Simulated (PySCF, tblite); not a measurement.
**C5H11GeP: geometry, infrared bands and NMR shifts**

Aim: predict the infrared bands and NMR shifts of C5H11GeP (`CC1=[CH][Ge@H]([PH2])[CH2]C1`).

Computed with tblite 0.8.0 and PySCF 2.14.0, with density-fitted response routines of our own, on a single molecule in the gas phase. Atoms count from 0, in the outputs and in this text.

## (1) The starting structure

18 atoms, charge 0, multiplicity 1; geometry from: force field or distance geometry start.

Bonds of the start (Å): C0–C1 1.52, C1–C2 1.33, C2–Ge3 1.96, Ge3–P4 2.25, Ge3–C5 1.99, C5–C6 1.51, C6–C1 1.46, C0–H7 1.08, C0–H8 1.10, C0–H9 1.12, C2–H10 1.06, Ge3–H11 1.51, P4–H12 1.46, P4–H13 1.47, C5–H14 1.11, C5–H15 1.11, C6–H16 1.12, C6–H17 1.12.

## (2) Relaxing the molecule with GFN2-xTB

What the job is given:

```
{"job": {"kind": "relax", "xc": "GFN2-xTB", "basis": "xTB"}, "charge": 0, "multiplicity": 1}
C     -2.284000    -1.231800     0.233600
C     -1.020600    -0.458700    -0.089600
C      0.145100    -1.096200    -0.173200
Ge     1.452700     0.301400    -0.588500
P      3.364400     0.068100     0.579900
C      0.227100     1.660600     0.191800
C     -1.017900     0.981600    -0.317700
H     -2.065200    -2.204000     0.659400
H     -2.975500    -0.604800     0.819800
H     -2.759500    -1.403600    -0.766400
H      0.306800    -2.139100    -0.060800
H      1.581800     0.500400    -2.084400
H      3.046300    -0.270500     1.959500
H      4.194500    -0.983600    -0.013500
H      0.408000     2.642100    -0.296500
H      0.345600     1.651900     1.292200
H     -1.939000     1.486600     0.075700
H     -1.019500     1.106000    -1.433000
```

Started as:

```bash
OMP_NUM_THREADS=1 python probes_run.py task.json out
```

This one command runs all jobs of the session in turn.

Log:

```text
step      E/eV     max force
  0    -562.81219    2.575
  1    -563.15152    2.015
  2    -563.40019    1.512
  3    -563.66780    1.488
  4    -563.79388    0.986
  5    -563.83946    0.409
  6    -563.86410    0.400
  7    -563.88438    0.362
  8    -563.89738    0.297
  9    -563.90537    0.208
 10    -563.91140    0.196
 11    -563.91777    0.220
 12    -563.92484    0.281
 13    -563.93141    0.223
 14    -563.93681    0.234
 15    -563.94116    0.194
 16    -563.94461    0.136
 17    -563.94732    0.113
 18    -563.94973    0.151
 19    -563.95230    0.181
 20    -563.95504    0.147
 21    -563.95754    0.128
 22    -563.95967    0.111
 23    -563.96168    0.134
 24    -563.96376    0.108
 25    -563.96579    0.128
 26    -563.96754    0.097
 27    -563.96902    0.099
 28    -563.97059    0.090
 29    -563.97250    0.117
 30    -563.97473    0.127
 31    -563.97717    0.148
 32    -563.97972    0.167
 33    -563.98229    0.123
 34    -563.98472    0.119
 35    -563.98685    0.115
 36    -563.98875    0.122
 37    -563.99071    0.114
 38    -563.99285    0.107
 39    -563.99489    0.117
 40    -563.99640    0.090
 41    -563.99738    0.074
 42    -563.99817    0.059
 43    -563.99894    0.072
 44    -563.99959    0.073
 45    -564.00021    0.082
 46    -564.00079    0.074
 47    -564.00162    0.073
 48    -564.00219    0.095
 49    -564.00310    0.096
 50    -564.00375    0.064
 51    -564.00427    0.047
 52    -564.00471    0.046
 53    -564.00519    0.053
 54    -564.00568    0.057
 55    -564.00615    0.053
 56    -564.00663    0.056
 57    -564.00716    0.059
 58    -564.00769    0.060
 59    -564.00821    0.071
 60    -564.00868    0.061
 61    -564.00930    0.053
 62    -564.00973    0.060
 63    -564.01031    0.050
 64    -564.01069    0.051
 65    -564.01106    0.040
 66    -564.01147    0.054
 67    -564.01201    0.060
 68    -564.01252    0.060
 69    -564.01284    0.042
 70    -564.01304    0.032
 71    -564.01324    0.039
 72    -564.01351    0.054
 73    -564.01381    0.060
 74    -564.01409    0.047
 75    -564.01434    0.043
 76    -564.01460    0.037
 77    -564.01486    0.035
 78    -564.01506    0.025
 79    -564.01520    0.031
 80    -564.01533    0.031
 81    -564.01547    0.027
 82    -564.01559    0.021
 83    -564.01569    0.025
 84    -564.01577    0.025
 85    -564.01585    0.022
 86    -564.01593    0.020
 87    -564.01600    0.022
 88    -564.01609    0.027
 89    -564.01620    0.027
 90    -564.01630    0.023
 91    -564.01637    0.018
 92    -564.01641    0.018
 93    -564.01646    0.018
 94    -564.01655    0.026
 95    -564.01669    0.033
 96    -564.01683    0.029
 97    -564.01694    0.021
 98    -564.01702    0.021
 99    -564.01709    0.023
100    -564.01721    0.022
101    -564.01733    0.022
102    -564.01742    0.023
103    -564.01749    0.022
104    -564.01757    0.021
105    -564.01766    0.019
106    -564.01775    0.019
107    -564.01782    0.020
108    -564.01790    0.024
109    -564.01797    0.023
110    -564.01805    0.023
111    -564.01813    0.018
112    -564.01819    0.019
113    -564.01824    0.020
114    -564.01828    0.014
115    -564.01831    0.013
116    -564.01835    0.012
117    -564.01838    0.015
118    -564.01840    0.016
119    -564.01842    0.012
120    -564.01842    0.010
```

Relaxation path: (not every step is listed)

| step | energy from step 0 (eV) | largest force (eV/Å) |
| --- | --- | --- |
| 0 | 0.0000 | 2.5753 |
| 1 | -0.3393 | 2.0153 |
| 2 | -0.5880 | 1.5117 |
| 3 | -0.8556 | 1.4883 |
| 4 | -0.9817 | 0.9860 |
| 5 | -1.0273 | 0.4091 |
| 6 | -1.0519 | 0.4005 |
| 7 | -1.0722 | 0.3620 |
| 8 | -1.0852 | 0.2970 |
| 18 | -1.1375 | 0.1515 |
| 28 | -1.1584 | 0.0903 |
| 38 | -1.1807 | 0.1071 |
| 48 | -1.1900 | 0.0947 |
| 58 | -1.1955 | 0.0600 |
| 68 | -1.2003 | 0.0604 |
| 78 | -1.2029 | 0.0251 |
| 88 | -1.2039 | 0.0269 |
| 98 | -1.2048 | 0.0208 |
| 108 | -1.2057 | 0.0239 |
| 115 | -1.2061 | 0.0126 |
| 116 | -1.2062 | 0.0118 |
| 117 | -1.2062 | 0.0147 |
| 118 | -1.2062 | 0.0164 |
| 119 | -1.2062 | 0.0122 |
| 120 | -1.2062 | 0.0100 |

Distances of close pairs at the start and the end, largest changes first:

| bond | before (Å) | after (Å) | change (Å) |
| --- | --- | --- | --- |
| P4–H13 | 1.465 | 1.388 | -0.078 |
| P4–H12 | 1.456 | 1.387 | -0.069 |
| Ge3–P4 | 2.253 | 2.320 | +0.067 |
| C1–C6 | 1.458 | 1.509 | +0.050 |
| C0–H9 | 1.121 | 1.090 | -0.031 |
| C6–H16 | 1.122 | 1.093 | -0.029 |
| C6–H17 | 1.122 | 1.094 | -0.028 |
| C5–H14 | 1.111 | 1.088 | -0.023 |

The next job starts from the end point, and lists it.

## (3) Harmonic vibrations with GFN2-xTB

What the job is given:

```
{"job": {"kind": "ir", "xc": "GFN2-xTB", "basis": "xTB"}, "charge": 0, "multiplicity": 1}
C     -2.238835    -1.253154     0.175886
C     -0.970771    -0.509235    -0.098642
C      0.210915    -1.082092    -0.303014
Ge     1.602327     0.261588    -0.577899
P      3.486818     0.208476     0.774004
C      0.280406     1.674206    -0.095830
C     -1.085517     0.991805    -0.197244
H     -2.081007    -2.328036     0.136392
H     -2.620132    -0.991692     1.163268
H     -3.000602    -0.980775    -0.554007
H      0.336989    -2.152509    -0.270437
H      2.049282     0.350193    -2.036161
H      2.744522    -0.233314     1.859313
H      3.800615    -1.088388     0.392514
H      0.323351     2.567830    -0.714397
H      0.462155     1.990738     0.932595
H     -1.770594     1.362879     0.569492
H     -1.538682     1.217797    -1.167489
```

Log:

```text
mode    cm-1     km/mol
  1      55.4      0.13
  2      82.3     12.84
  3      82.8      1.01
  4     118.9      0.45
  5     125.8      1.70
  6     202.9      9.79
  7     300.2      6.62
  8     316.4      3.54
  9     374.8     33.15
 10     420.2      1.14
 11     481.3      8.28
 12     536.4     76.84
 13     589.3    146.76
 14     613.3     32.73
 15     682.7      2.90
 16     707.2     20.39
 17     733.1     75.88
 18     749.9    129.99
 19     778.4      8.67
 20     865.2      6.50
 21     918.7      9.36
 22    1008.1      6.45
 23    1015.3      3.89
 24    1055.2      1.54
 25    1099.6     10.13
 26    1123.2      2.18
 27    1125.4     13.24
 28    1165.4      7.15
 29    1234.5      4.79
 30    1251.6      1.68
 31    1322.9      5.55
 32    1398.7      3.60
 33    1461.8      0.95
 34    1477.0      3.40
 35    1480.1      7.63
 36    1481.9      4.07
 37    1669.1     73.41
 38    1805.0    488.23
 39    2265.3    117.70
 40    2332.0    142.05
 41    2929.6     19.22
 42    2955.1     58.35
 43    2962.5     54.29
 44    2995.1     27.81
 45    3000.4     35.58
 46    3011.3     40.59
 47    3042.3     23.47
 48    3069.9     51.73
```

The strongest bands and the atoms that carry them (share of the mass-weighted mode):

| cm⁻¹ | km/mol | atoms |
| --- | --- | --- |
| 536 | 76.8 | H11 68 % |
| 589 | 146.8 | H11 71 %, H12 16 % |
| 733 | 75.9 | H14 21 %, C5 17 %, H12 13 %, H15 10 % |
| 750 | 130.0 | H12 53 %, H11 28 % |
| 1669 | 73.4 | C1 59 %, C2 35 % |
| 1805 | 488.2 | H11 98 % |
| 2265 | 117.7 | H13 54 %, H12 43 % |
| 2332 | 142.1 | H12 54 %, H13 43 % |

## (4) Shielding tensors: PBE0/pcSseg-1

The job, as its differences from that of step 3:

```diff
@@ -1,2 +1,2 @@
-{"job": {"kind": "ir", "xc": "GFN2-xTB", "basis": "xTB"}, "charge": 0, "multiplicity": 1}
+{"job": {"kind": "nmr", "xc": "PBE0", "basis": "pcSseg-1"}, "charge": 0, "multiplicity": 1}
 C     -2.238835    -1.253154     0.175886
```

With the program's defaults for keys left out, this is: GIAO PBE0/pcSseg-1 NMR shielding, non-relativistic, gas phase.

Log:

```text
coarse grid: 66920 points
cycle   1  E = -2614.5182855201  dE =  1.487e-02  |g| = 9.397e-01  |ddm| = 3.947e+00
cycle   2  E = -2614.4713853030  dE =  4.690e-02  |g| = 1.006e+00  |ddm| = 1.209e+00
cycle   3  E = -2614.6069089336  dE = -1.355e-01  |g| = 1.035e-01  |ddm| = 8.095e-01
cycle   4  E = -2614.6091427240  dE = -2.234e-03  |g| = 3.892e-02  |ddm| = 1.468e-01
cycle   5  E = -2614.6095320068  dE = -3.893e-04  |g| = 5.894e-03  |ddm| = 4.449e-02
cycle   6  E = -2614.6095391468  dE = -7.140e-06  |g| = 2.139e-03  |ddm| = 1.002e-02
final grid: 140096 points
cycle   7  E = -2614.6095038548  dE =  3.610e-07  |g| = 2.680e-03  |ddm| = 7.103e-03
cycle   8  E = -2614.6095024712  dE =  1.384e-06  |g| = 3.754e-03  |ddm| = 7.071e-03
cycle   9  E = -2614.6095056181  dE = -3.147e-06  |g| = 4.508e-04  |ddm| = 3.771e-03
cycle  10  E = -2614.6095056753  dE = -5.718e-08  |g| = 1.093e-04  |ddm| = 6.154e-04
cycle  11  E = -2614.6095056775  dE = -2.198e-09  |g| = 5.786e-06  |ddm| = 8.941e-05
cycle  12  E = -2614.6095056775  dE = -1.182e-11  |g| = 4.253e-06  |ddm| = 1.065e-05
converged SCF energy = -2614.6095056775

GIAO shielding tensors (ppm)
atom      isotropic    diamagn.    paramagn.     s11        s22        s33       span
  0 C      161.123     245.412     -84.289    146.006    149.217    188.145     42.139
  1 C       20.398     263.052    -242.654    -97.881     18.758    140.316    238.197
  2 C       55.900     258.093    -202.193    -42.189     67.904    141.985    184.174
  3 Ge    1352.884    2756.656   -1403.772   1180.412   1400.993   1477.248    296.836
  4 P      610.217     966.580    -356.363    544.110    616.240    670.301    126.191
  5 C      171.346     250.633     -79.287    148.044    175.333    190.661     42.617
  6 C      145.589     249.076    -103.487    119.313    147.557    169.897     50.584
  7 H       29.568      29.584      -0.016     24.883     28.830     34.990     10.107
  8 H       29.819      28.905       0.914     26.051     27.959     35.448      9.397
  9 H       29.860      28.339       1.521     25.723     28.166     35.690      9.967
 10 H       25.688      34.643      -8.955     23.638     25.433     27.993      4.355
 11 H       26.382      29.621      -3.238     20.008     21.340     37.798     17.790
 12 H       30.666      30.400       0.266     24.884     28.871     38.244     13.361
 13 H       30.297      29.857       0.440     24.591     27.265     39.036     14.446
 14 H       30.234      30.369      -0.135     24.630     28.059     38.013     13.383
 15 H       30.662      31.564      -0.902     24.436     29.873     37.677     13.241
 16 H       29.250      31.815      -2.565     23.540     28.996     35.215     11.675
 17 H       29.333      31.327      -1.994     24.418     28.162     35.419     11.001
```

It took 52 s on 1 thread of Arm Neoverse V1, shared host; peak memory 0.9 GiB.

Shifts follow as δ = σ(reference) − σ, with reference shieldings (ppm) from runs at the same level and on the same kind of geometry: ¹H TMS 31.72, ¹³C TMS 186.9, ³¹P H3PO4 318.4, ⁷³Ge GeMe4 1331. The references are single molecules in the gas phase, so shifts against H2O, NH3, PH3, H3PO4 or CFCl3 are not on the usual liquid scales and can be off by tens of ppm. Atoms listed in one row are averaged.

| atoms | environment | σ (ppm) | δ (ppm) |
| --- | --- | --- | --- |
| C1 | fully substituted alkene carbon | 20.4 | 166.5 |
| C2 | alkene CH | 55.9 | 131.0 |
| C6 | allylic sp3 CH2 | 145.6 | 41.3 |
| C0 | allylic methyl carbon | 161.1 | 25.8 |
| C5 | sp3 CH2 bonded to Ge | 171.3 | 15.6 |
| H10 | hydrogen on an alkene CH | 25.69 | 6.03 |
| H11 | hydrogen on a germanium bonded to 2 C, P, in a 5-membered ring | 26.38 | 5.33 |
| H16 | hydrogen on an allylic sp3 CH2 | 29.25 | 2.47 |
| H17 | hydrogen on an allylic sp3 CH2 | 29.33 | 2.38 |
| H7, H8, H9 | hydrogen on an allylic methyl carbon | 29.75 | 1.97 |
| H14 | hydrogen on an sp3 CH2 bonded to Ge | 30.23 | 1.48 |
| H12, H13 | hydrogen on a phosphorus bonded to Ge | 30.48 | 1.24 |
| H15 | hydrogen on an sp3 CH2 bonded to Ge | 30.66 | 1.05 |
| Ge3 | germanium bonded to 2 C, P, H, in a 5-membered ring | 1353 | -22 |
| P4 | phosphorus bonded to Ge, 2 H | 610.2 | -291.8 |

Charges from the same density, by scheme (e):

| atoms | Mulliken | IAO | Hirshfeld | ESP fit |
| --- | --- | --- | --- | --- |
| C0 | -0.14 | -0.43 | -0.12 | -0.63 |
| C1 | -0.35 | 0.05 | 0.02 | 0.46 |
| C2 | -0.33 | -0.43 | -0.17 | -0.72 |
| Ge3 | 0.41 | 0.59 | 0.30 | 0.53 |
| P4 | -0.08 | -0.09 | -0.03 | -0.38 |
| C5 | -0.46 | -0.50 | -0.15 | -0.46 |
| C6 | -0.13 | -0.26 | -0.07 | -0.09 |

Mayer bond orders: C0–C1 1.07, C1–C2 1.81, C2–Ge3 0.88, Ge3–P4 1.04, Ge3–C5 0.95, C5–C6 1.02, C6–C1 1.01.

Ring of atoms C1, C2, Ge3, C5, C6: NICS(0) -3.1, NICS(1) -3.5, NICS(1)zz -1.8 ppm (means of both faces).

The fields below are evaluated on a grid from the run's orbitals.

Frontier orbitals at PBE0/pcSseg-1, with the share of their density that lies nearest to each atom:

| orbital | energy (eV) | lies on |
| --- | --- | --- |
| HOMO | -6.94 | C2 26 %; P4 24 %; C1 20 % |
| LUMO | 0.06 | C1 29 %; C2 21 %; P4 11 % |

ELF in a plane through or near 7 of the atoms.

Ten even steps from ' ' (0.00) to '@' (1.00):
```
                                                        
                                                        
                                                        
                    ..##%%**..                          
                    ++@@@@@@==                          
                    --@@@@@@--..::..                    
                  ..--##++++**==++++::                  
      ::====::....--**%%::==@@::::**::                  
    ==##%%%%##++==--::**##++++----==      ..            
  ::##%%@@%%%%%%##..--..::  ::##%%++..--%%@@##::        
  ::**%%%%==--##%%::::..++==++::++##**##@@@@@@==        
  ..--++##**==****++--**%%==**%%--@@::::%%@@##::        
      ::%%@@@@%%--..::==**++++++::++####**--..          
      ::@@@@@@@@--    ..**@@@@++  ##@@@@@@++            
      ..@@@@@@%%::    ..##@@@@**  **@@@@@@**            
        ::++++::        ==%%%%--  ..%%@@##::            
                                                        
                                                        
                                                        
                                                        
```
The map spans 12.4 Å across and 10.3 Å up, centred on the molecule. Atoms in the plane (x, y in Å): C0 (2.4, -0.9), C1 (1.0, -0.3), C5 (-0.5, 1.6), C6 (0.9, 1.2), H7 (2.4, -2.0), H13 (-3.6, -1.7), H14 (-0.7, 2.6).

log10 of the density (e/Å³) in the same plane.

Values, 10 rows by 14 columns:
```
-4.0 -4.0 -4.0 -4.0 -4.0 -4.0 -4.0 -4.0 -4.0 -4.0 -4.0 -4.0 -4.0 -4.0
-4.0 -4.0 -4.0 -4.0 -4.0 -3.1 -2.6 -2.9 -3.7 -4.0 -4.0 -4.0 -4.0 -4.0
-4.0 -4.0 -4.0 -3.8 -2.8 -1.5 -0.4 -1.2 -1.9 -2.4 -3.3 -4.0 -4.0 -4.0
-4.0 -3.3 -2.6 -2.3 -1.9 -0.9  0.3 -0.2 -0.3 -1.1 -2.4 -3.7 -4.0 -4.0
-3.2 -2.1 -1.2 -0.9 -0.7 -0.2 -0.1 -0.1  0.3 -1.0 -1.7 -2.2 -3.6 -4.0
-2.9 -1.7 -0.5 -0.1 -0.2  0.4 -0.3 -0.1  1.6 -0.1  0.0 -1.0 -2.9 -4.0
-3.2 -2.0 -0.6  0.1 -0.9 -1.1 -0.3  0.1 -0.5  0.1 -0.2 -1.5 -3.1 -4.0
-3.9 -2.7 -1.4 -0.9 -1.7 -2.2 -1.1 -0.6 -1.5 -0.5 -0.8 -2.2 -3.8 -4.0
-4.0 -4.0 -3.1 -3.0 -3.3 -3.6 -2.8 -2.6 -2.9 -2.6 -2.8 -3.6 -4.0 -4.0
-4.0 -4.0 -4.0 -4.0 -4.0 -4.0 -4.0 -4.0 -4.0 -4.0 -4.0 -4.0 -4.0 -4.0
```
The map spans 12.4 Å across and 10.3 Å up, centred on the molecule. Atoms in the plane (x, y in Å): C0 (2.4, -0.9), C1 (1.0, -0.3), C5 (-0.5, 1.6), C6 (0.9, 1.2), H7 (2.4, -2.0), H13 (-3.6, -1.7), H14 (-0.7, 2.6).

On the surface of density 0.002 e/bohr³ the electrostatic potential runs from -0.96 V near P4 to 0.71 V near H8.

## (5) Summary of results

| quantity | value |
| --- | --- |
| strongest single infrared mode (GFN2-xTB) | 1805 cm⁻¹, 488 km/mol |
| zero-point energy (GFN2-xTB) | 86.5 kcal/mol |
| ¹³C shifts against TMS (PBE0/pcSseg-1) | 166.5, 131.0, 41.3, 25.8, 15.6 ppm |
| ¹H shifts against TMS (PBE0/pcSseg-1, means over atoms taken as alike) | 6.03, 5.33, 2.47, 2.38, 1.97, 1.48, 1.24, 1.05 ppm |
| ⁷³Ge shifts against GeMe4 (PBE0/pcSseg-1) | -22 ppm |
| ³¹P shifts against H3PO4 (PBE0/pcSseg-1) | -291.8 ppm |
| surface potential, least and greatest | -0.96 V and 0.71 V |

**Reading.** Relaxing lowered the energy by 1.206 eV in 120 steps; the close pair that moved most is P4–H13, from 1.465 to 1.388 Å. No mode is imaginary among the 48: a minimum at this level. The strongest single mode, at 1805 cm⁻¹, moves mainly H11. GFN2-xTB is a fitted tight-binding method: band positions and strengths are rough. Its intensities can rank the bands wrongly. The most deshielded hydrogen is H10 (hydrogen on an alkene CH), at 6.03 ppm: attached to an sp2 carbon and in the plane of the double bond. At PBE0/pcSseg-1: The widest tensor belongs to Ge3: span 297 ppm, with a paramagnetic part of -1404 ppm. Spin-orbit coupling is left out, which matters for shieldings and couplings at and beside the heavy atoms.
